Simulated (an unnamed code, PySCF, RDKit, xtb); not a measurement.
# CH5GaO2: from the formula to a structure, part 2 of 4

Given the formula CH5GaO2 and nothing else, which arrangement of the atoms is the most stable in the gas at 298.15 K, and what are its properties?

xtb, the unnamed code and PySCF; isolated molecules. The steps go on from the part before.

**6. Refinement at B3LYP-D3(BJ)/def2-SVP**

3 candidates are relaxed at B3LYP-D3(BJ)/def2-SVP (chosen among the lowest in one piece). The first, c733c:

File input.yaml:

```yaml
crystal:
  periodic: [false, false, false]
  atoms:
    - {symbol: C, position_ang: [0.817257, -0.442364, 0.678919]}
    - {symbol: Ga, position_ang: [-0.713872, -0.345213, -0.634241]}
    - {symbol: O, position_ang: [-1.563817, 1.161003, -0.832676]}
    - {symbol: O, position_ang: [-1.359510, -1.614127, -1.655371]}
    - {symbol: H, position_ang: [0.996513, 0.558312, 1.061773]}
    - {symbol: H, position_ang: [0.563396, -1.108371, 1.501281]}
    - {symbol: H, position_ang: [1.713488, -0.815927, 0.186530]}
    - {symbol: H, position_ang: [-2.302479, 1.255063, -1.432519]}
    - {symbol: H, position_ang: [-1.086294, -2.522851, -1.741352]}
basis:
  gaussian:
    orbitals: def2-SVP
hamiltonian:
  xc: {name: B3LYP}
  dispersion: d3bj
scf:
  lower_state_search: "off"
relax:
  f_tol: 0.003
```

On the command line:

```console
$ dft run input.yaml --threads 2 --pin off --max-ram 4350MiB --events-out events.jsonl --progress --plain --runs-dir runs
```

Log:

```text
Warning: RAYON_NUM_THREADS=2 ignored (pool sized by the plan → 2); use --threads N
The last accepted step is kept in runs//last_step.txt (removed where the run ends without a failure and the disk answers)
Functional definition: B3LYP
  name "B3LYP"
  parameter a0 = 0.2
  parameter ax = 0.72
  parameter ac = 0.81
  exchange = (1 - a0 - ax)*slater_x + ax*b88_x + a0*exact_x
  correlation = (1 - ac)*vwn_rpa_c + ac*lyp_c
these checks for a lower state are left out or cut short: stability, starts, cluster_reference, orbital_swaps, neighbouring_geometries, increment
1048 factors; integrals over basis functions are off by at most 3.5e-4 eV
mean field evaluation 1: about -57568.0103 eV, gradient 8.9e1 eV
mean field evaluation 2: about -57539.9526 eV, gradient 1.5e2 eV
mean field evaluation 4: about -57582.7314 eV, gradient 7.3e0 eV
mean field evaluation 8: about -57582.8713 eV, gradient 8.7e-2 eV
mean field evaluation 16: about -57582.8713 eV, gradient 4.3e-6 eV
mean field -57582.87131416 eV, -2116.1314897235 hartree, gradient 4.3e-6 eV, S^2 0.000000; 0 other end points of the search recorded, 0 dependent functions left out
the calculation of the forces begins
reference -57582.87155227 eV, -2116.1314984736 hartree; 29, 29 occupied and 70, 70 virtual orbitals, 1048 factors
relax step   1: F+E_penalty+E_count = -57583.09894902 eV  Δ(F+E_penalty+E_count) = +0.000e0 eV  max|allowed force component| = 1.476e0 eV/Å  Δτ_max = 0.0000 Å  (14 SCF iters, accepted)
these checks for a lower state are left out or cut short: stability, starts, cluster_reference, orbital_swaps, neighbouring_geometries, increment
1048 factors; integrals over basis functions are off by at most 3.9e-4 eV
mean field -57582.94651908 eV, -2116.1342534531 hartree, gradient 2.5e-6 eV, S^2 0.000000; 0 other end points of the search recorded, 0 dependent functions left out
the calculation of the forces begins
reference -57582.94675731 eV, -2116.1342622079 hartree; 29, 29 occupied and 70, 70 virtual orbitals, 1048 factors
relax step   2: F+E_penalty+E_count = -57583.17484970 eV  Δ(F+E_penalty+E_count) = -7.590e-2 eV  max|allowed force component| = 6.973e-1 eV/Å  Δτ_max = 0.0389 Å  (19 SCF iters, accepted)
these checks for a lower state are left out or cut short: stability, starts, cluster_reference, orbital_swaps, neighbouring_geometries, increment
1048 factors; integrals over basis functions are off by at most 4.2e-4 eV
mean field -57582.99092393 eV, -2116.1358853014 hartree, gradient 2.3e-6 eV, S^2 0.000000; 0 other end points of the search recorded, 0 dependent functions left out
the calculation of the forces begins
reference -57582.99116256 eV, -2116.1358940709 hartree; 29, 29 occupied and 70, 70 virtual orbitals, 1048 factors
relax step   3: F+E_penalty+E_count = -57583.21972110 eV  Δ(F+E_penalty+E_count) = -4.487e-2 eV  max|allowed force component| = 2.684e-1 eV/Å  Δτ_max = 0.0608 Å  (19 SCF iters, accepted)
[... from here on, the SCF cycles and remarks between the steps are left out ...]
relax step   4: F+E_penalty+E_count = -57583.23772207 eV  Δ(F+E_penalty+E_count) = -1.800e-2 eV  max|allowed force component| = 7.644e-2 eV/Å  Δτ_max = 0.0970 Å  (19 SCF iters, accepted)
relax step   5: F+E_penalty+E_count = -57583.23877176 eV  Δ(F+E_penalty+E_count) = -1.050e-3 eV  max|allowed force component| = 2.808e-2 eV/Å  Δτ_max = 0.0232 Å  (20 SCF iters, accepted)
relax step   6: F+E_penalty+E_count = -57583.23901646 eV  Δ(F+E_penalty+E_count) = -2.447e-4 eV  max|allowed force component| = 9.441e-3 eV/Å  Δτ_max = 0.0090 Å  (14 SCF iters, accepted)
relax step   7: F+E_penalty+E_count = -57583.23904275 eV  Δ(F+E_penalty+E_count) = -2.628e-5 eV  max|allowed force component| = 3.052e-3 eV/Å  Δτ_max = 0.0034 Å  (13 SCF iters, accepted)
relax step   8: F+E_penalty+E_count = -57583.23904476 eV  Δ(F+E_penalty+E_count) = -2.009e-6 eV  max|allowed force component| = 8.101e-4 eV/Å  Δτ_max = 0.0024 Å  (11 SCF iters, accepted)
relax step   9: F+E_penalty+E_count = -57583.23905109 eV  Δ(F+E_penalty+E_count) = -6.330e-6 eV  max|allowed force component| = 9.954e-3 eV/Å  Δτ_max = 0.0101 Å  (13 SCF iters, accepted)
relax step  10: F+E_penalty+E_count = -57583.23905369 eV  Δ(F+E_penalty+E_count) = -2.602e-6 eV  max|allowed force component| = 2.643e-2 eV/Å  Δτ_max = 0.0271 Å  (20 SCF iters, accepted)
relax step  11: F+E_penalty+E_count = -57583.23906698 eV  Δ(F+E_penalty+E_count) = -1.329e-5 eV  max|allowed force component| = 1.565e-2 eV/Å  Δτ_max = 0.0044 Å  (13 SCF iters, accepted)
relax step  12: F+E_penalty+E_count = -57583.23907715 eV  Δ(F+E_penalty+E_count) = -1.017e-5 eV  max|allowed force component| = 5.287e-3 eV/Å  Δτ_max = 0.0034 Å  (14 SCF iters, accepted)
relax step  13: F+E_penalty+E_count = -57583.23909493 eV  Δ(F+E_penalty+E_count) = -1.778e-5 eV  max|allowed force component| = 9.249e-3 eV/Å  Δτ_max = 0.0157 Å  (20 SCF iters, accepted)
relax step  14: F+E_penalty+E_count = -57583.23873346 eV  Δ(F+E_penalty+E_count) = +3.615e-4 eV  max|allowed force component| = 1.099e-1 eV/Å  Δτ_max = 0.0755 Å  (18 SCF iters, rejected (line search))
relax step  15: F+E_penalty+E_count = -57583.23911631 eV  Δ(F+E_penalty+E_count) = -2.138e-5 eV  max|allowed force component| = 1.403e-2 eV/Å  Δτ_max = 0.0186 Å  (20 SCF iters, accepted)
relax step  16: F+E_penalty+E_count = -57583.23893319 eV  Δ(F+E_penalty+E_count) = +1.831e-4 eV  max|allowed force component| = 8.043e-2 eV/Å  Δτ_max = 0.0597 Å  (18 SCF iters, rejected (line search))
relax step  17: F+E_penalty+E_count = -57583.23913151 eV  Δ(F+E_penalty+E_count) = -1.521e-5 eV  max|allowed force component| = 1.457e-2 eV/Å  Δτ_max = 0.0119 Å  (13 SCF iters, accepted)
relax step  18: F+E_penalty+E_count = -57583.23910748 eV  Δ(F+E_penalty+E_count) = +2.404e-5 eV  max|allowed force component| = 4.275e-2 eV/Å  Δτ_max = 0.0484 Å  (18 SCF iters, rejected (line search))
relax step  19: F+E_penalty+E_count = -57583.23915222 eV  Δ(F+E_penalty+E_count) = -2.070e-5 eV  max|allowed force component| = 7.462e-3 eV/Å  Δτ_max = 0.0234 Å  (20 SCF iters, accepted)
relax step  20: F+E_penalty+E_count = -57583.23894351 eV  Δ(F+E_penalty+E_count) = +2.087e-4 eV  max|allowed force component| = 2.721e-2 eV/Å  Δτ_max = 0.0244 Å  (20 SCF iters, rejected (line search))
relax step  21: F+E_penalty+E_count = -57583.23918644 eV  Δ(F+E_penalty+E_count) = -3.422e-5 eV  max|allowed force component| = 8.804e-3 eV/Å  Δτ_max = 0.0122 Å  (13 SCF iters, accepted)
relax step  22: F+E_penalty+E_count = -57583.23920302 eV  Δ(F+E_penalty+E_count) = -1.658e-5 eV  max|allowed force component| = 1.162e-2 eV/Å  Δτ_max = 0.0123 Å  (13 SCF iters, accepted)
relax step  23: F+E_penalty+E_count = -57583.23922516 eV  Δ(F+E_penalty+E_count) = -2.213e-5 eV  max|allowed force component| = 1.547e-2 eV/Å  Δτ_max = 0.0182 Å  (20 SCF iters, accepted)
relax step  24: F+E_penalty+E_count = -57583.23923832 eV  Δ(F+E_penalty+E_count) = -1.316e-5 eV  max|allowed force component| = 2.118e-2 eV/Å  Δτ_max = 0.0140 Å  (20 SCF iters, accepted)
relax step  25: F+E_penalty+E_count = -57583.23925435 eV  Δ(F+E_penalty+E_count) = -1.603e-5 eV  max|allowed force component| = 2.131e-2 eV/Å  Δτ_max = 0.0086 Å  (12 SCF iters, accepted)
relax step  26: F+E_penalty+E_count = -57583.23929425 eV  Δ(F+E_penalty+E_count) = -3.990e-5 eV  max|allowed force component| = 2.407e-2 eV/Å  Δτ_max = 0.0281 Å  (20 SCF iters, accepted)
relax step  27: F+E_penalty+E_count = -57583.23903388 eV  Δ(F+E_penalty+E_count) = +2.604e-4 eV  max|allowed force component| = 6.105e-2 eV/Å  Δτ_max = 0.0458 Å  (18 SCF iters, rejected (line search))
relax step  28: F+E_penalty+E_count = -57583.23933645 eV  Δ(F+E_penalty+E_count) = -4.221e-5 eV  max|allowed force component| = 1.963e-2 eV/Å  Δτ_max = 0.0168 Å  (20 SCF iters, accepted)
relax step  29: F+E_penalty+E_count = -57583.23937916 eV  Δ(F+E_penalty+E_count) = -4.271e-5 eV  max|allowed force component| = 2.051e-2 eV/Å  Δτ_max = 0.0294 Å  (20 SCF iters, accepted)
relax step  30: F+E_penalty+E_count = -57583.23937624 eV  Δ(F+E_penalty+E_count) = +2.917e-6 eV  max|allowed force component| = 2.727e-2 eV/Å  Δτ_max = 0.0272 Å  (20 SCF iters, rejected (line search))
relax step  31: F+E_penalty+E_count = -57583.23942651 eV  Δ(F+E_penalty+E_count) = -4.735e-5 eV  max|allowed force component| = 7.601e-3 eV/Å  Δτ_max = 0.0133 Å  (20 SCF iters, accepted)
relax step  32: F+E_penalty+E_count = -57583.23947022 eV  Δ(F+E_penalty+E_count) = -4.371e-5 eV  max|allowed force component| = 1.610e-2 eV/Å  Δτ_max = 0.0342 Å  (19 SCF iters, accepted)
relax step  33: F+E_penalty+E_count = -57583.23947309 eV  Δ(F+E_penalty+E_count) = -2.873e-6 eV  max|allowed force component| = 2.226e-2 eV/Å  Δτ_max = 0.0277 Å  (20 SCF iters, accepted)
relax step  34: F+E_penalty+E_count = -57583.23948149 eV  Δ(F+E_penalty+E_count) = -8.397e-6 eV  max|allowed force component| = 3.108e-2 eV/Å  Δτ_max = 0.0186 Å  (20 SCF iters, accepted)
relax step  35: F+E_penalty+E_count = -57583.23954316 eV  Δ(F+E_penalty+E_count) = -6.167e-5 eV  max|allowed force component| = 8.342e-3 eV/Å  Δτ_max = 0.0052 Å  (14 SCF iters, accepted)
relax step  36: F+E_penalty+E_count = -57583.23954374 eV  Δ(F+E_penalty+E_count) = -5.799e-7 eV  max|allowed force component| = 8.290e-3 eV/Å  Δτ_max = 0.0003 Å  (9 SCF iters, accepted)
relax step  37: F+E_penalty+E_count = -57583.23956024 eV  Δ(F+E_penalty+E_count) = -1.650e-5 eV  max|allowed force component| = 4.968e-3 eV/Å  Δτ_max = 0.0091 Å  (12 SCF iters, accepted)
relax step  38: F+E_penalty+E_count = -57583.23958969 eV  Δ(F+E_penalty+E_count) = -2.946e-5 eV  max|allowed force component| = 1.374e-2 eV/Å  Δτ_max = 0.0317 Å  (19 SCF iters, accepted)
relax step  39: F+E_penalty+E_count = -57583.23960631 eV  Δ(F+E_penalty+E_count) = -1.662e-5 eV  max|allowed force component| = 1.595e-2 eV/Å  Δτ_max = 0.0162 Å  (20 SCF iters, accepted)
relax step  40: F+E_penalty+E_count = -57583.23962830 eV  Δ(F+E_penalty+E_count) = -2.198e-5 eV  max|allowed force component| = 1.544e-2 eV/Å  Δτ_max = 0.0175 Å  (20 SCF iters, accepted)
relax step  41: F+E_penalty+E_count = -57583.23945960 eV  Δ(F+E_penalty+E_count) = +1.687e-4 eV  max|allowed force component| = 5.557e-2 eV/Å  Δτ_max = 0.0555 Å  (18 SCF iters, rejected (line search))
relax step  42: F+E_penalty+E_count = -57583.23965155 eV  Δ(F+E_penalty+E_count) = -2.325e-5 eV  max|allowed force component| = 4.059e-3 eV/Å  Δτ_max = 0.0139 Å  (20 SCF iters, accepted)
relax step  43: F+E_penalty+E_count = -57583.23966319 eV  Δ(F+E_penalty+E_count) = -1.164e-5 eV  max|allowed force component| = 6.065e-3 eV/Å  Δτ_max = 0.0272 Å  (20 SCF iters, accepted)
relax step  44: F+E_penalty+E_count = -57583.23960933 eV  Δ(F+E_penalty+E_count) = +5.386e-5 eV  max|allowed force component| = 3.536e-2 eV/Å  Δτ_max = 0.0311 Å  (20 SCF iters, rejected (line search))
relax step  45: F+E_penalty+E_count = -57583.23967880 eV  Δ(F+E_penalty+E_count) = -1.561e-5 eV  max|allowed force component| = 3.568e-3 eV/Å  Δτ_max = 0.0060 Å  (14 SCF iters, accepted)
relax step  46: F+E_penalty+E_count = -57583.23968835 eV  Δ(F+E_penalty+E_count) = -9.546e-6 eV  max|allowed force component| = 6.236e-3 eV/Å  Δτ_max = 0.0135 Å  (20 SCF iters, accepted)
relax step  47: F+E_penalty+E_count = -57583.23969414 eV  Δ(F+E_penalty+E_count) = -5.788e-6 eV  max|allowed force component| = 1.089e-2 eV/Å  Δτ_max = 0.0147 Å  (20 SCF iters, accepted)
relax step  48: F+E_penalty+E_count = -57583.23969905 eV  Δ(F+E_penalty+E_count) = -4.913e-6 eV  max|allowed force component| = 9.255e-3 eV/Å  Δτ_max = 0.0038 Å  (12 SCF iters, accepted)
relax step  49: F+E_penalty+E_count = -57583.23971035 eV  Δ(F+E_penalty+E_count) = -1.130e-5 eV  max|allowed force component| = 6.227e-3 eV/Å  Δτ_max = 0.0137 Å  (20 SCF iters, accepted)
relax step  50: F+E_penalty+E_count = -57583.23971516 eV  Δ(F+E_penalty+E_count) = -4.813e-6 eV  max|allowed force component| = 1.013e-2 eV/Å  Δτ_max = 0.0164 Å  (20 SCF iters, accepted)
relax step  51: F+E_penalty+E_count = -57583.23969021 eV  Δ(F+E_penalty+E_count) = +2.495e-5 eV  max|allowed force component| = 2.386e-2 eV/Å  Δτ_max = 0.0237 Å  (20 SCF iters, rejected (line search))
relax step  52: F+E_penalty+E_count = -57583.23972163 eV  Δ(F+E_penalty+E_count) = -6.468e-6 eV  max|allowed force component| = 6.778e-3 eV/Å  Δτ_max = 0.0072 Å  (12 SCF iters, accepted)
relax step  53: F+E_penalty+E_count = -57583.23972386 eV  Δ(F+E_penalty+E_count) = -2.232e-6 eV  max|allowed force component| = 4.940e-3 eV/Å  Δτ_max = 0.0176 Å  (20 SCF iters, accepted)
relax step  54: F+E_penalty+E_count = -57583.23972646 eV  Δ(F+E_penalty+E_count) = -2.598e-6 eV  max|allowed force component| = 1.286e-2 eV/Å  Δτ_max = 0.0172 Å  (20 SCF iters, accepted)
relax step  55: F+E_penalty+E_count = -57583.23973189 eV  Δ(F+E_penalty+E_count) = -5.432e-6 eV  max|allowed force component| = 6.844e-3 eV/Å  Δτ_max = 0.0050 Å  (13 SCF iters, accepted)
relax step  56: F+E_penalty+E_count = -57583.23973384 eV  Δ(F+E_penalty+E_count) = -1.955e-6 eV  max|allowed force component| = 2.740e-3 eV/Å  Δτ_max = 0.0018 Å  (13 SCF iters, accepted)
relax step  57: F+E_penalty+E_count = -57583.23973537 eV  Δ(F+E_penalty+E_count) = -1.528e-6 eV  max|allowed force component| = 1.600e-3 eV/Å  Δτ_max = 0.0037 Å  (12 SCF iters, accepted)
relax step  58: F+E_penalty+E_count = -57583.23973910 eV  Δ(F+E_penalty+E_count) = -3.730e-6 eV  max|allowed force component| = 4.350e-3 eV/Å  Δτ_max = 0.0194 Å  (20 SCF iters, accepted)
relax step  59: F+E_penalty+E_count = -57583.23974049 eV  Δ(F+E_penalty+E_count) = -1.391e-6 eV  max|allowed force component| = 4.261e-3 eV/Å  Δτ_max = 0.0078 Å  (12 SCF iters, accepted)
relax step  60: F+E_penalty+E_count = -57583.23974247 eV  Δ(F+E_penalty+E_count) = -1.981e-6 eV  max|allowed force component| = 4.014e-3 eV/Å  Δτ_max = 0.0095 Å  (12 SCF iters, accepted)
relax step  61: F+E_penalty+E_count = -57583.23974366 eV  Δ(F+E_penalty+E_count) = -1.190e-6 eV  max|allowed force component| = 4.158e-3 eV/Å  Δτ_max = 0.0098 Å  (12 SCF iters, accepted)
relax step  62: F+E_penalty+E_count = -57583.23974223 eV  Δ(F+E_penalty+E_count) = +1.430e-6 eV  max|allowed force component| = 4.179e-3 eV/Å  Δτ_max = 0.0110 Å  (13 SCF iters, rejected (line search))
these checks for a lower state are left out or cut short: stability, starts, cluster_reference, orbital_swaps, neighbouring_geometries, increment
1048 factors; integrals over basis functions are off by at most 4.0e-4 eV
mean field -57583.00999413 eV, -2116.1365861183 hartree, gradient 1.2e-6 eV, S^2 0.000000; 0 other end points of the search recorded, 0 dependent functions left out
the calculation of the forces begins
reference -57583.01023228 eV, -2116.1365948701 hartree; 29, 29 occupied and 70, 70 virtual orbitals, 1048 factors
relax step  63: F+E_penalty+E_count = -57583.23974497 eV  Δ(F+E_penalty+E_count) = -1.311e-6 eV  max|allowed force component| = 2.200e-3 eV/Å  Δτ_max = 0.0054 Å  (13 SCF iters, accepted)
Total energy: -57583.23998312 eV, -2116.1450380578 hartree
Atom 0 at     0.779100    -0.472552     0.648263 Å, force     0.001598    -0.000060     0.001882 eV/Å
Atom 1 at    -0.715443    -0.322728    -0.610781 Å, force    -0.000105    -0.000166    -0.000182 eV/Å
Atom 2 at    -1.735815     1.146990    -0.630714 Å, force     0.000147    -0.000191    -0.000593 eV/Å
Atom 3 at    -1.260240    -1.526244    -1.830620 Å, force     0.000560     0.000038     0.000649 eV/Å
Atom 4 at     1.370101     0.455187     0.622447 Å, force    -0.001270    -0.002013     0.000009 eV/Å
Atom 5 at     0.381127    -0.595767     1.667508 Å, force     0.000915     0.000332    -0.002200 eV/Å
Atom 6 at     1.432562    -1.325652     0.416742 Å, force    -0.001319     0.001747     0.000481 eV/Å
Atom 7 at    -2.445769     1.105330    -1.284869 Å, force    -0.000225     0.000192     0.000403 eV/Å
Atom 8 at    -0.740941    -2.339039    -1.865632 Å, force    -0.000300     0.000121    -0.000448 eV/Å
Dipole moment:     0.296522    -0.323366     0.074324 e Å
Checks for a lower state left out: stability, starts, cluster_reference, orbital_swaps, neighbouring_geometries, increment
```

Run time: 83 s. Hardware: 2 threads of Intel Xeon 6975P-C (Granite Rapids), shared host.

Energy change by step (eV): 0.0000, -0.0759, -0.1208, -0.1388, -0.1398, -0.1401, -0.1401, -0.1401, -0.1401, -0.1401, -0.1401, -0.1401, -0.1401, -0.1398, -0.1402, -0.1400, -0.1402, -0.1402, -0.1402, -0.1400, -0.1402, -0.1403, -0.1403, -0.1403, -0.1403, -0.1403, -0.1401, -0.1404, -0.1404, -0.1404.

After the run. Bond lengths: C1–Ga2 1.960 Å, Ga2–O3 1.789 Å, Ga2–O4 1.798 Å, C1–H5 1.100 Å, C1–H6 1.101 Å, C1–H7 1.099 Å, O3–H8 0.966 Å, O4–H9 0.965 Å. Some angles: C1–Ga2–O3 120.3°, C1–Ga2–O4 128.0°, O3–Ga2–O4 111.7°, Ga2–C1–H5 109.3°, Ga2–C1–H6 109.1°, Ga2–C1–H7 112.2°, Ga2–O3–H8 113.0°, Ga2–O4–H9 115.2°, H5–C1–H6 108.1°, H5–C1–H7 109.3°.

[end of part 2 of 4]
